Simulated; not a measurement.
Working through an atomisation energy of Br3In, SMILES [Br][In]([Br])[Br]

Program: the program's Python interface.

Interactive session:
```pycon
>>> from collections import Counter
>>> import dft as az
>>> config = {
...     "basis": "def2-SVP",
...     "xc": "r2scan",
... }
>>> def energy_of(molecule, charge=0, unpaired=0):
...     calc = molecule.calculation().basis(gaussian=config["basis"]).functional(config["xc"])
...     if charge:
...         calc = calc.charge(charge)
...     if unpaired:
...         calc = calc.spin("collinear", total=unpaired)
...     report = calc.run(threads=1).report
...     if report["published_state_doubts"]:
...         print("  doubts:", report["published_state_doubts"])
...     return report["free_energy_ev"]
...
>>> GEOMETRY = """
... Br    1.82010    0.01560    1.72700
... In   -0.47180    0.01260   -0.09710
... Br   -1.11230   -2.35620   -0.62030
... Br   -0.18050    2.26780   -1.02990
... """
>>> molecule = az.Crystal.molecule()
>>> for line in GEOMETRY.strip().splitlines():
...     symbol, *xyz = line.split()
...     molecule = molecule.atom(symbol, [float(v) for v in xyz])
...
>>> # Hund ground states
>>> unpaired = {"Br": 1, "In": 1}
>>> counts = Counter(site.symbol for site in molecule.cartesian_sites)
>>> atom_energy = {s: energy_of(az.Crystal.molecule().atom(s, (0, 0, 0)), 0, unpaired[s]) for s in counts}
>>> whole = energy_of(molecule, 0, 0)
>>> for s, e in atom_energy.items():
...     print(f"{s:2s} x{counts[s]}  {e:14.5f} eV")
...
Br x3    -70036.32571 eV
In x1     -5174.96998 eV
>>> print(f"Br3In: {whole:.5f} eV")
Br3In: -215292.16636 eV
>>> split = sum(counts[s] * e for s, e in atom_energy.items()) - whole
>>> print(f"atomisation energy (no zero-point term): {split:.3f} eV, {split / sum(counts.values()):.3f} eV an atom")
atomisation energy (no zero-point term): 8.219 eV, 2.055 eV an atom
```

8.219 eV from the electronic energies, without the zero-point term.

Total energies depend on the basis set; only differences at equal settings carry meaning. The geometry is a force-field or estimated start, not a minimum of this method, and the basis set is short of its limit. All parts are taken at fixed geometry, without zero-point energy. def2 sets replace the cores of elements past krypton by effective core potentials. The spin-orbit lowering of heavy atoms is left out. It ran for 15 s on 1 thread of Arm Neoverse V1, with other jobs on the host, peak memory 0.23 GiB.
